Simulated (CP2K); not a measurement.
**BSi2H5ClOF (SMILES OB[Si](F)([SiH3])Cl): PM6**

What is the vertical ionisation energy of BSi2H5ClOF at PM6? 

The calculation is run with CP2K 2026.2.

2 further runs of the same task are left out: 2 set aside as unsound or not needed.

## (1) Starting point

BSi2H5ClOF has 11 atoms, charge 0, and is taken as a singlet. SMILES: `OB[Si](F)([SiH3])Cl`. Geometry: a rough force-field guess. This is one conformer, not always the lowest.

Bond lengths: O1–B2 1.401 Å, B2–Si3 1.911 Å, Si3–F4 1.732 Å, Si3–Si5 2.254 Å, Si3–Cl6 2.113 Å, O1–H7 0.976 Å, B2–H8 1.146 Å, Si5–H9 1.490 Å, Si5–H10 1.450 Å, Si5–H11 1.450 Å. Some angles: O1–B2–Si3 119.0°, B2–Si3–F4 112.4°, B2–Si3–Si5 110.0°, B2–Si3–Cl6 110.6°, F4–Si3–Si5 106.8°, F4–Si3–Cl6 107.9°, Si5–Si3–Cl6 109.1°, O1–B2–H8 122.1°, Si3–B2–H8 118.8°, B2–O1–H7 108.7°.

## (2) Energy and forces at PM6

The input, qs.inp:

```
&global
    project_name qs
    run_type ENERGY_FORCE
    print_level MEDIUM
&end global

&force_eval
    method QUICKSTEP
    &dft
        &qs
            method PM6
            eps_default 1.0E-10
            &se
                &coulomb
                    cutoff [angstrom] 50
                    rc_range [angstrom] 0
                &end coulomb
                &exchange
                    cutoff [angstrom] 50
                    rc_range [angstrom] 0
                &end exchange
            &end se
        &end qs
        &poisson
            periodic NONE
            poisson_solver ANALYTIC
        &end poisson
        &scf
            scf_guess ATOMIC
            eps_scf 1.0E-07
            max_scf 30
            &ot
                minimizer DIIS
                preconditioner FULL_ALL
            &end ot
            &outer_scf
                eps_scf 1.0E-07
                max_scf 10
            &end outer_scf
        &end scf
        &print
            &moments
                periodic F
                reference COM
                max_moment 1
            &end moments
            &mo_cubes
                nlumo 1
                nhomo -1
                write_cube F
            &end mo_cubes
            &hirshfeld OFF
            &end hirshfeld
        &end print
    &end dft
    &subsys
        &cell
            abc 17.1 15.4 15.9
            periodic NONE
        &end cell
        &coord
            SCALED T
            O    0.34954386   0.50034416   0.47643711
            B    0.39347368   0.45135714   0.53366981
            Si   0.49980117   0.48294805   0.55433648
            F    0.54557895   0.41272727   0.62378302
            Si   0.56849123   0.47832468   0.43345597
            Cl   0.50647368   0.60947403   0.60520440
            H    0.35666082   0.47599351   0.42031132
            H    0.36821637   0.39176623   0.56723585
            H    0.65045614   0.50416234   0.45299686
            H    0.53333918   0.54032468   0.37621698
            H    0.56441520   0.39052597   0.40088994
        &end coord
    &end subsys
    &print
        &forces ON
        &end forces
    &end print
&end force_eval
```

Launch:

```bash
$ OMP_NUM_THREADS=1 cp2k.psmp -i qs.inp > qs.out 2>&1
```

Log:

```text
CP2K| version string:                                       CP2K version 2026.2
[...]
 GLOBAL| Method name                                                        CP2K
[...]
 GLOBAL| Run type                                                   ENERGY_FORCE
[...]
                             - Atoms:                                         11
[...]
                             - Spherical basis functions:                     44
[...]
 Number of electrons:                                                         36
[...]
     1 OT DIIS     0.15E+00    0.0     0.24322086       -41.6158946434 -4.16E+01
[...]
    11 OT DIIS     0.15E+00    0.0     0.00000009       -47.3187691173 -2.36E-11
  *** SCF run converged in    11 steps ***
  Core-core repulsion energy [eV]:                           2366.77106431869470
  Core Hamiltonian energy [eV]:                             -2105.02713944285006
  Two-electron integral energy [eV]:                        -3098.70622989428011
  Electronic energy [eV]:                                   -3654.38025438999057
  Total energy [eV]:                                        -1287.60919007129542
  Atomic reference energy [eV]:                              1282.06294277788288
  Heat of formation [kcal/mol]:                              -127.89951113073421
[...]
 SE_DIPOLE| Moment [Debye]          0.31777305       1.42174011       3.60857087
 SE_DIPOLE| Derivative [a.u.]       0.00000000       0.00000000       0.00000000
 *** WARNING in qs_scf_post_se.F:140 :: Printing of MO cube files not ***
 *** implemented for Semi-Empirical method.                           ***
 ENERGY| Total FORCE_EVAL ( QS ) energy [hartree]            -47.318769117326546
 FORCES| Atomic forces [hartree/bohr]
 FORCES|   Atom     x               y               z               |f|
 FORCES|      1  9.42590189E-04 -1.63544457E-02 -1.34502496E-02   2.11958861E-02
 FORCES|      2 -2.03403740E-02  1.09430994E-02 -3.46003920E-03   2.33549590E-02
 FORCES|      3  8.88697412E-02 -4.43983683E-03  3.07819206E-02   9.41544990E-02
 FORCES|      4 -2.80715659E-02  3.51681774E-02 -3.46723592E-02   5.68065666E-02
 FORCES|      5 -7.08910558E-03  3.80108236E-03  3.94259621E-02   4.02381676E-02
 FORCES|      6 -1.57894024E-03 -1.46194440E-02 -3.25163714E-03   1.50596925E-02
 FORCES|      7 -1.09838299E-02  1.09478180E-02  7.18776087E-04   1.55246860E-02
 FORCES|      8 -1.96514114E-02 -2.06731230E-02  7.67858038E-03   2.95383917E-02
 FORCES|      9  3.83069248E-03 -3.71640162E-05 -2.59654919E-03   4.62792110E-03
 FORCES|     10 -6.12005155E-03  8.59544313E-03 -1.20615994E-02   1.60255688E-02
 FORCES|     11  1.92254694E-04 -1.33316067E-02 -9.11280536E-03   1.61496724E-02
 FORCES| Sum     2.77555756E-17 -1.06858966E-15 -3.05311332E-16
 FORCES| Total atomic force                                       1.11169656E-15
[...]
```

It took 1.1 s on 1 thread of Arm Neoverse N1, shared host; peak memory 0.14 GiB.

## (3) The doublet cation, same level

The input, qs.inp:

```
&GLOBAL
  PROJECT_NAME qs
  RUN_TYPE ENERGY_FORCE
  PRINT_LEVEL MEDIUM
&END
&FORCE_EVAL
  METHOD QUICKSTEP
  &DFT
    CHARGE 1
    MULTIPLICITY 2
    SPIN_POLARIZED T
    &QS
      METHOD PM6
      EPS_DEFAULT 1.0E-10
      &SE
        &COULOMB
          CUTOFF [angstrom] 50
          RC_RANGE [angstrom] 0
        &END
        &EXCHANGE
          CUTOFF [angstrom] 50
          RC_RANGE [angstrom] 0
        &END
      &END
    &END
    &POISSON
      PERIODIC NONE
      POISSON_SOLVER ANALYTIC
    &END
    &SCF
      SCF_GUESS ATOMIC
      EPS_SCF 1.0E-07
      MAX_SCF 100
      ADDED_MOS 4
      &DIAGONALIZATION
        ALGORITHM STANDARD
      &END
      &MIXING
        METHOD DIRECT_P_MIXING
        ALPHA 0.4
      &END
    &END
    &PRINT
      &MOMENTS
        PERIODIC F
        REFERENCE COM
        MAX_MOMENT 1
      &END
      &MO ON
        ENERGIES T
        OCCUPATION_NUMBERS T
        NDIGITS 6
        &EACH
          QS_SCF 0
        &END
        ADD_LAST NUMERIC
      &END
      &HIRSHFELD OFF
      &END
    &END
  &END
  &SUBSYS
    ! vacuum box
    &CELL
      ABC 17.1 15.4 15.9
      PERIODIC NONE
    &END
    &COORD
      SCALED T
      O    0.34954386   0.50034416   0.47643711
      B    0.39347368   0.45135714   0.53366981
      Si   0.49980117   0.48294805   0.55433648
      F    0.54557895   0.41272727   0.62378302
      Si   0.56849123   0.47832468   0.43345597
      Cl   0.50647368   0.60947403   0.60520440
      H    0.35666082   0.47599351   0.42031132
      H    0.36821637   0.39176623   0.56723585
      H    0.65045614   0.50416234   0.45299686
      H    0.53333918   0.54032468   0.37621698
      H    0.56441520   0.39052597   0.40088994
    &END
  &END
  ! extra output
  &PRINT
    &FORCES ON
    &END
  &END
&END
```

Launch:

```bash
$ OMP_NUM_THREADS=1 cp2k.psmp qs.inp > qs.out
```

Log:

```text
CP2K| version string:                                       CP2K version 2026.2
[...]
 GLOBAL| Method name                                                        CP2K
[...]
 GLOBAL| Run type                                                   ENERGY_FORCE
[...]
                             - Atoms:                                         11
[...]
                             - Spherical basis functions:                     44
[...]
 Number of electrons:                                                         18
[...]
     1 P_Mix/Diag. 0.40E+00    0.0     0.38774824       -41.3139008517 -4.13E+01
[...]
    26 DIIS/Diag.  0.42E-07    0.0     0.00000004       -47.0234741817 -2.91E-13
  *** SCF run converged in    26 steps ***
  Core-core repulsion energy [eV]:                           2366.77106431869470
  Core Hamiltonian energy [eV]:                             -2075.97597725631886
  Two-electron integral energy [eV]:                        -3140.73778657829598
  Electronic energy [eV]:                                   -3646.34487054546662
  Total energy [eV]:                                        -1279.57380622677192
  Atomic reference energy [eV]:                              1282.06294277788288
  Heat of formation [kcal/mol]:                                57.40085704488192
[...]
 SE_DIPOLE| Moment [Debye]          2.21824117       3.03220959       5.44806017
 SE_DIPOLE| Derivative [a.u.]       0.00000000       0.00000000       0.00000000
 ENERGY| Total FORCE_EVAL ( QS ) energy [hartree]            -47.023474181687845
 FORCES| Atomic forces [hartree/bohr]
 FORCES|   Atom     x               y               z               |f|
 FORCES|      1  2.16352466E-02 -2.63418074E-02  1.55156067E-02   3.74527538E-02
 FORCES|      2 -6.42619090E-02  2.42122899E-02 -3.81820662E-02   7.85728840E-02
 FORCES|      3  1.13108128E-01  1.83992891E-03  5.15672824E-02   1.24322237E-01
 FORCES|      4 -3.36642604E-02  3.98674535E-02 -4.45780866E-02   6.86287264E-02
 FORCES|      5  3.76042835E-03  1.97747184E-03  1.83725868E-02   1.88574432E-02
 FORCES|      6 -4.95680524E-03 -2.54739721E-02 -1.05386688E-02   2.80099395E-02
 FORCES|      7 -1.16417240E-02  9.89111042E-03 -1.10150442E-02   1.88333481E-02
 FORCES|      8 -7.72369857E-03 -2.22769379E-02  1.85846841E-02   3.00217915E-02
 FORCES|      9 -1.22917052E-03  3.99776322E-04  6.21209616E-03   6.34514144E-03
 FORCES|     10 -1.04989809E-02  8.10792234E-03 -4.27095438E-03   1.39358550E-02
 FORCES|     11 -4.52725439E-03 -1.22032358E-02 -1.66743596E-03   1.31223222E-02
 FORCES| Sum    -4.44089210E-16  1.31145095E-15 -2.77555756E-17
 FORCES| Total atomic force                                       1.38487876E-15
[...]
```

Run time: 0.59 s. Hardware: 1 thread of Arm Neoverse N1, shared host; peak memory 0.14 GiB.

## (4) What came out

At PM6:

| quantity | value |
| --- | --- |
| singlet BSi2H5ClOF: total energy | -47.31877 Eh |
| singlet BSi2H5ClOF: dipole moment | 3.89 D |
| singlet BSi2H5ClOF: heat of formation at this unrelaxed shape | -127.9 kcal/mol |
| singlet BSi2H5ClOF: largest force on an atom | 4.842 eV/Å |
| doublet cation: total energy | -47.02347 Eh |
| doublet cation: HOMO energy (highest over α and β) | -13.45 eV |
| doublet cation: LUMO energy (lowest over α and β) | -7.82 eV |
| doublet cation: heat of formation at this unrelaxed shape | 57.4 kcal/mol |
| doublet cation: largest force on an atom | 6.393 eV/Å |
| vertical ionisation energy (to the doublet cation) | 8.035 eV |

What this shows: The vertical ionisation energy comes to 8.04 eV (775 kJ/mol). The largest force (singlet BSi2H5ClOF) is 4.84 eV/Å: the shape isn't a stationary point for this species at this level.
